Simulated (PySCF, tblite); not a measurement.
**C₅H₁₀BrFSi₂: geometry, infrared bands and NMR shifts**

Wanted: the infrared bands and NMR shifts of C₅H₁₀BrFSi₂ (`F/C(=C/[SiH2]C1CC1)[SiH2]Br`), by calculation.

Programs: tblite 0.8.0 and PySCF 2.14.0, with density-fitted response routines of our own. Each step states its level of theory. These are calculated values for one molecule in the gas phase, unless marked as measured. Atoms are numbered from 0 throughout.

### 1 Starting geometry

19 atoms, charge 0, multiplicity 1; geometry from: force field or distance geometry start.

Bonds of the start (Å): F0–C1 1.38, C1–C2 1.34, C2–Si3 1.84, Si3–C4 1.87, C4–C5 1.52, C5–C6 1.51, C1–Si7 1.84, Si7–Br8 2.21, C6–C4 1.52, C2–H9 1.09, Si3–H10 1.48, Si3–H11 1.49, C4–H12 1.09, C5–H13 1.08, C5–H14 1.09, C6–H15 1.09, C6–H16 1.08, Si7–H17 1.49, Si7–H18 1.48.

### 2 Relaxing the molecule with GFN2-xTB

What the job is given:

```
{"job": {"kind": "relax", "xc": "GFN2-xTB", "basis": "xTB"}, "charge": 0, "multiplicity": 1}
F      3.086000    -0.894300     1.981500
C      2.149000    -0.599100     1.019100
C      1.099300    -1.426200     0.990500
Si    -0.377200    -1.426800    -0.114700
C     -1.505600     0.026100     0.229800
C     -2.677100     0.268600    -0.701900
C     -1.493300     1.205500    -0.724300
Si     2.566900     0.869400    -0.011500
Br     1.735200     2.668800     0.965200
H      1.054900    -2.233800     1.714600
H      0.072900    -1.417200    -1.520200
H     -1.126500    -2.697100     0.121300
H     -1.665900     0.227100     1.286500
H     -2.823100    -0.365200    -1.569000
H     -3.599800     0.642600    -0.260400
H     -1.629600     2.194600    -0.285100
H     -0.865900     1.197000    -1.602900
H      1.960200     0.738700    -1.371000
H      4.029800     1.030600    -0.154800
```

Started as:

```console
OMP_NUM_THREADS=1 python probes_run.py task.json out
```

One launch serves the whole session: the jobs run in the order shown.

The program printed:

```text
step      E/eV     max force
  0    -763.53022    1.864
  1    -763.60669    1.259
  2    -763.63490    0.369
  3    -763.64604    0.301
  4    -763.65658    0.207
  5    -763.66420    0.229
  6    -763.66942    0.141
  7    -763.67200    0.126
  8    -763.67373    0.094
  9    -763.67545    0.084
 10    -763.67716    0.082
 11    -763.67857    0.086
 12    -763.67956    0.074
 13    -763.68023    0.056
 14    -763.68080    0.054
 15    -763.68142    0.060
 16    -763.68214    0.063
 17    -763.68290    0.075
 18    -763.68355    0.061
 19    -763.68408    0.053
 20    -763.68462    0.056
 21    -763.68523    0.059
 22    -763.68591    0.066
 23    -763.68657    0.054
 24    -763.68716    0.064
 25    -763.68767    0.066
 26    -763.68815    0.054
 27    -763.68863    0.052
 28    -763.68915    0.053
 29    -763.68977    0.076
 30    -763.69055    0.081
 31    -763.69144    0.065
 32    -763.69226    0.067
 33    -763.69289    0.058
 34    -763.69332    0.053
 35    -763.69365    0.040
 36    -763.69398    0.044
 37    -763.69429    0.036
 38    -763.69456    0.036
 39    -763.69481    0.034
 40    -763.69509    0.043
 41    -763.69534    0.037
 42    -763.69552    0.022
 43    -763.69563    0.020
 44    -763.69572    0.025
 45    -763.69586    0.032
 46    -763.69602    0.027
 47    -763.69617    0.032
 48    -763.69628    0.028
 49    -763.69639    0.026
 50    -763.69652    0.032
 51    -763.69669    0.029
 52    -763.69685    0.038
 53    -763.69701    0.038
 54    -763.69719    0.031
 55    -763.69738    0.038
 56    -763.69756    0.031
 57    -763.69770    0.030
 58    -763.69783    0.029
 59    -763.69799    0.035
 60    -763.69816    0.034
 61    -763.69830    0.029
 62    -763.69844    0.027
 63    -763.69860    0.030
 64    -763.69880    0.045
 65    -763.69900    0.041
 66    -763.69913    0.025
 67    -763.69923    0.027
 68    -763.69935    0.034
 69    -763.69953    0.035
 70    -763.69971    0.030
 71    -763.69981    0.025
 72    -763.69986    0.025
 73    -763.69992    0.023
 74    -763.70007    0.039
 75    -763.70032    0.050
 76    -763.70067    0.042
 77    -763.70101    0.039
 78    -763.70134    0.040
 79    -763.70173    0.045
 80    -763.70228    0.055
 81    -763.70294    0.050
 82    -763.70355    0.059
 83    -763.70412    0.064
 84    -763.70433    0.093
 85    -763.70522    0.069
 86    -763.70584    0.057
 87    -763.70644    0.034
 88    -763.70668    0.038
 89    -763.70687    0.033
 90    -763.70704    0.031
 91    -763.70726    0.027
 92    -763.70742    0.021
 93    -763.70754    0.020
 94    -763.70760    0.017
 95    -763.70767    0.015
 96    -763.70774    0.015
 97    -763.70784    0.018
 98    -763.70791    0.016
 99    -763.70796    0.014
100    -763.70801    0.014
101    -763.70807    0.015
102    -763.70815    0.021
103    -763.70823    0.020
104    -763.70828    0.015
105    -763.70832    0.013
106    -763.70836    0.014
107    -763.70840    0.013
108    -763.70844    0.014
109    -763.70846    0.010
110    -763.70848    0.013
111    -763.70851    0.017
112    -763.70856    0.022
113    -763.70862    0.019
114    -763.70866    0.010
115    -763.70868    0.009
```

Along the way: (not every step is listed)

```csv
step,energy from step 0 (eV),largest force (eV/Å)
0,0.0000,1.8635
1,-0.0765,1.2590
2,-0.1047,0.3688
3,-0.1158,0.3013
4,-0.1264,0.2072
5,-0.1340,0.2293
6,-0.1392,0.1414
7,-0.1418,0.1256
8,-0.1435,0.0942
18,-0.1533,0.0611
28,-0.1589,0.0527
38,-0.1643,0.0360
48,-0.1661,0.0284
58,-0.1676,0.0286
68,-0.1691,0.0341
78,-0.1711,0.0402
88,-0.1765,0.0382
98,-0.1777,0.0159
108,-0.1782,0.0140
110,-0.1783,0.0129
111,-0.1783,0.0174
112,-0.1783,0.0220
113,-0.1784,0.0192
114,-0.1784,0.0103
115,-0.1785,0.0092
```

Close pairs (by a distance rule), those that changed most:

```csv
bond,before (Å),after (Å),change (Å)
C1–Si7,1.842,1.887,+0.045
Si7–H17,1.494,1.453,-0.041
C2–Si3,1.844,1.884,+0.039
Si3–H11,1.494,1.468,-0.026
Si7–H18,1.479,1.454,-0.025
C5–C6,1.510,1.489,-0.021
C1–C2,1.337,1.325,-0.012
C6–H15,1.091,1.080,-0.011
```

The end geometry stands in the next job.

### 3 Infrared spectrum with GFN2-xTB

What the job is given:

```
{"job": {"kind": "ir", "xc": "GFN2-xTB", "basis": "xTB"}, "charge": 0, "multiplicity": 1}
F      3.150335    -0.976076     1.925899
C      2.135076    -0.712158     1.043775
C      1.119570    -1.560622     0.976712
Si    -0.360915    -1.442722    -0.182175
C     -1.333465     0.136020     0.140688
C     -2.660929     0.338736    -0.540261
C     -1.495593     1.177414    -0.935941
Si     2.461476     0.876698     0.080319
Br     1.310111     2.522665     1.015705
H      1.154163    -2.417337     1.638885
H      0.128229    -1.464211    -1.571617
H     -1.184591    -2.632647     0.061668
H     -1.277108     0.539027     1.146101
H     -3.001926    -0.419013    -1.230314
H     -3.458784     0.797792     0.023883
H     -1.481723     2.215486    -0.638920
H     -1.044828     0.994678    -1.900835
H      1.971693     0.785442    -1.284950
H      3.859405     1.250078     0.223915
```

The program printed:

```text
mode    cm-1     km/mol
  1      23.4      2.01
  2      47.3      3.63
  3      63.0      0.18
  4      73.0      1.00
  5      87.8      4.92
  6     137.1      7.21
  7     206.3      0.54
  8     251.3      0.08
  9     256.0      1.54
 10     276.1     10.46
 11     362.8      0.24
 12     396.8     23.36
 13     439.4     14.01
 14     483.4     60.14
 15     495.5    176.31
 16     572.5     17.44
 17     594.4      0.62
 18     612.1     34.78
 19     675.5      6.59
 20     705.0    137.91
 21     737.0    610.87
 22     744.9    197.23
 23     788.4    202.91
 24     814.1      4.09
 25     841.8     37.76
 26     848.3    134.42
 27     851.5     18.66
 28     953.1      0.37
 29    1002.1     51.92
 30    1026.1     24.50
 31    1034.3     73.85
 32    1071.8      2.42
 33    1079.0      3.72
 34    1109.4      1.51
 35    1160.6      1.95
 36    1245.3      2.58
 37    1252.8     30.17
 38    1345.1     12.20
 39    1446.7      0.21
 40    1488.4      2.07
 41    1643.9     62.45
 42    2178.1    267.16
 43    2233.9    339.44
 44    2348.7    309.76
 45    2354.2    136.13
 46    3027.5     25.49
 47    3041.5     25.50
 48    3073.4     20.20
 49    3082.3     20.56
 50    3088.4     22.19
 51    3102.4     48.79
```

Which atoms move in the most intense modes:

```csv
cm⁻¹,km/mol,atoms
496,176.3,"H17 26 %, H18 23 %, Si7 15 %, F0 10 %"
705,137.9,"H11 25 %, H18 24 %, H10 20 %, H17 20 %"
737,610.9,"H17 26 %, H18 25 %, H11 15 %, H10 12 %"
745,197.2,"H18 41 %, H17 40 %"
788,202.9,"H10 47 %, H11 41 %"
2178,267.2,H10 95 %
2234,339.4,H11 96 %
2349,309.8,"H18 49 %, H17 46 %"
```

### 4 Shielding tensors: PBE0/pcSseg-1

Settings changed since step 3:

```diff
@@ -1,2 +1,2 @@
-{"job": {"kind": "ir", "xc": "GFN2-xTB", "basis": "xTB"}, "charge": 0, "multiplicity": 1}
+{"job": {"kind": "nmr", "xc": "PBE0", "basis": "pcSseg-1"}, "charge": 0, "multiplicity": 1}
 F      3.150335    -0.976076     1.925899
```

With the program's defaults for keys left out, this is: GIAO PBE0/pcSseg-1 NMR shielding, non-relativistic, gas phase.

The program printed:

```text
coarse grid: 76080 points
cycle   1  E = -3448.2407805599  dE = -1.947e-01  |g| = 8.749e-01  |ddm| = 4.104e+00
cycle   2  E = -3448.1948100473  dE =  4.597e-02  |g| = 8.215e-01  |ddm| = 1.034e+00
cycle   3  E = -3448.3070926257  dE = -1.123e-01  |g| = 2.470e-01  |ddm| = 7.467e-01
cycle   4  E = -3448.3188284721  dE = -1.174e-02  |g| = 6.841e-02  |ddm| = 2.066e-01
cycle   5  E = -3448.3197844513  dE = -9.560e-04  |g| = 2.135e-02  |ddm| = 7.128e-02
cycle   6  E = -3448.3198747322  dE = -9.028e-05  |g| = 5.969e-03  |ddm| = 2.062e-02
cycle   7  E = -3448.3198823433  dE = -7.611e-06  |g| = 1.347e-03  |ddm| = 5.949e-03
final grid: 158296 points
cycle   8  E = -3448.3199572103  dE =  1.910e-07  |g| = 1.914e-03  |ddm| = 4.496e-03
cycle   9  E = -3448.3199563426  dE =  8.676e-07  |g| = 2.877e-03  |ddm| = 3.697e-03
cycle  10  E = -3448.3199579738  dE = -1.631e-06  |g| = 2.634e-04  |ddm| = 2.208e-03
cycle  11  E = -3448.3199579874  dE = -1.364e-08  |g| = 4.189e-05  |ddm| = 2.394e-04
cycle  12  E = -3448.3199579878  dE = -3.456e-10  |g| = 1.489e-05  |ddm| = 4.360e-05
converged SCF energy = -3448.3199579878

GIAO shielding tensors (ppm)
atom      isotropic    diamagn.    paramagn.     s11        s22        s33       span
  0 F      215.049     472.825    -257.776     83.925    245.136    316.085    232.160
  1 C        1.638     257.751    -256.112   -113.368     51.729     66.555    179.924
  2 C       63.142     262.874    -199.733    -43.466     69.264    163.628    207.094
  3 Si     389.878     882.093    -492.215    361.489    368.466    439.678     78.189
  4 C      190.676     253.664     -62.989    162.609    181.698    227.720     65.111
  5 C      180.247     256.811     -76.564    156.025    177.099    207.617     51.591
  6 C      176.202     250.068     -73.866    144.785    175.307    208.514     63.729
  7 Si     379.776     878.841    -499.065    358.126    380.630    400.573     42.447
  8 Br    2719.100    3127.400    -408.300   2521.572   2782.261   2853.467    331.895
  9 H       25.121      29.766      -4.644     22.846     24.841     27.677      4.830
 10 H       27.588      31.159      -3.571     24.893     25.639     32.233      7.340
 11 H       27.201      30.071      -2.870     22.729     25.605     33.269     10.540
 12 H       31.780      34.171      -2.392     25.845     28.593     40.901     15.056
 13 H       31.440      31.878      -0.438     25.149     28.292     40.878     15.729
 14 H       30.761      31.068      -0.307     24.477     26.838     40.967     16.490
 15 H       30.603      31.458      -0.856     24.295     28.310     39.203     14.909
 16 H       31.255      32.096      -0.840     27.187     27.467     39.112     11.925
 17 H       26.213      30.523      -4.310     23.371     24.448     30.820      7.448
 18 H       26.287      27.169      -0.882     21.841     24.142     32.878     11.037
```

It took 55 s on 1 thread of Arm Neoverse V1, shared host; peak memory 1.1 GiB.

Shifts follow as δ = σ(reference) − σ, with reference shieldings (ppm) from runs at the same level and on the same kind of geometry: 1H TMS 31.72, 13C TMS 186.9, 29Si TMS 349.2, 19F CFCl3 170.9, 79Br HBr 2622. The references are single molecules in the gas phase, so shifts against H2O, NH3, PH3, H3PO4 or CFCl3 are not on the usual liquid scales and can be off by tens of ppm. Atoms listed in one row are averaged.

```csv
atoms,environment,σ (ppm),δ (ppm),δ scaled to CDCl3
C1,fully substituted alkene carbon,1.6,185.3,178.9
C2,alkene CH,63.1,123.8,118.9
"C5, C6",three-membered-ring carbon,178.2,8.7,6.6
C4,three-membered-ring carbon,190.7,-3.8,-5.6
H9,hydrogen on an alkene CH,25.12,6.60,6.32
"H17, H18","hydrogen on a silicon bonded to C, Br",26.25,5.47,–
"H10, H11",hydrogen on a silicon bonded to 2 C,27.39,4.32,–
"H14, H15",hydrogen on a three-membered-ring carbon,30.68,1.04,1.08
"H13, H16",hydrogen on a three-membered-ring carbon,31.35,0.37,0.45
H12,hydrogen on a three-membered-ring carbon,31.78,-0.06,0.05
F0,vinylic fluorine,215.0,-44.1,–
Si7,"silicon bonded to C, Br, 2 H",379.8,-30.6,–
Si3,"silicon bonded to 2 C, 2 H",389.9,-40.7,–
Br8,bromine bonded to Si,2719,-97,–
```

The scaled column applies a straight-line fit of computed shieldings to shifts measured in CDCl3, with any fitted terms for Cl, Br or S neighbours, and one for carbons that bear F (root-mean-square error 0.16 ppm for H, 1.9 ppm for C).

The run also stored atomic charges by several schemes (e):

```csv
atoms,Mulliken,IAO,Hirshfeld,ESP fit
F0,-0.29,-0.28,-0.10,-0.21
C1,0.00,0.03,-0.01,0.33
C2,-0.44,-0.46,-0.16,-0.59
Si3,0.73,0.76,0.34,0.46
C4,-0.56,-0.43,-0.14,-0.21
"C5, C6",-0.20,-0.28,-0.09,-0.29
Si7,0.72,0.71,0.33,0.07
Br8,-0.36,-0.26,-0.08,-0.15
```

Mayer bond orders: F0–C1 0.88, C1–C2 1.85, C2–Si3 0.86, Si3–C4 0.87, C4–C5 0.95, C5–C6 0.98, C1–Si7 0.88, Si7–Br8 0.95, C6–C4 0.95.

Ring of atoms C4, C5, C6: NICS(0) -45.2, NICS(1) -8.5, NICS(1)zz -22.7 ppm (means of both faces).

In rings of three or four atoms NICS is ruled by the nearby σ bonds, so it says little on aromaticity.

### 5 Summary of results

| quantity | value |
| --- | --- |
| strongest single infrared mode (GFN2-xTB) | 737 cm⁻¹, 611 km/mol |
| zero-point energy (GFN2-xTB) | 81.2 kcal/mol |
| 13C shifts against TMS (PBE0/pcSseg-1, means over atoms taken as alike) | 185.3, 123.8, 8.7, -3.8 ppm |
| 1H shifts against TMS (PBE0/pcSseg-1, means over atoms taken as alike) | 6.60, 5.47, 4.32, 1.04, 0.37, -0.06 ppm |
| 19F shifts against CFCl3 (PBE0/pcSseg-1) | -44.1 ppm |
| 29Si shifts against TMS (PBE0/pcSseg-1) | -30.6, -40.7 ppm |
| 79Br shifts against HBr (PBE0/pcSseg-1) | -97 ppm |

**Reading.** Relaxing lowered the energy by 0.178 eV in 115 steps; the close pair that moved most is C1–Si7, from 1.842 to 1.887 Å. No mode is imaginary among the 51: a minimum at this level. The strongest single mode, at 737 cm⁻¹, is carried by H17, H18, H11, H10. GFN2-xTB is a fitted tight-binding method: band positions and strengths are rough. Its intensities can rank the bands wrongly. H9 (hydrogen on an alkene CH) lies farthest downfield among hydrogen, at 6.60 ppm; a vinylic proton, deshielded by the sp2 carbon and the C=C anisotropy. At PBE0/pcSseg-1: Shielding is most anisotropic at Br8 (span 332 ppm, paramagnetic term -408 ppm). Spin-orbit coupling is left out, which matters for shieldings and couplings at and beside the heavy atoms.
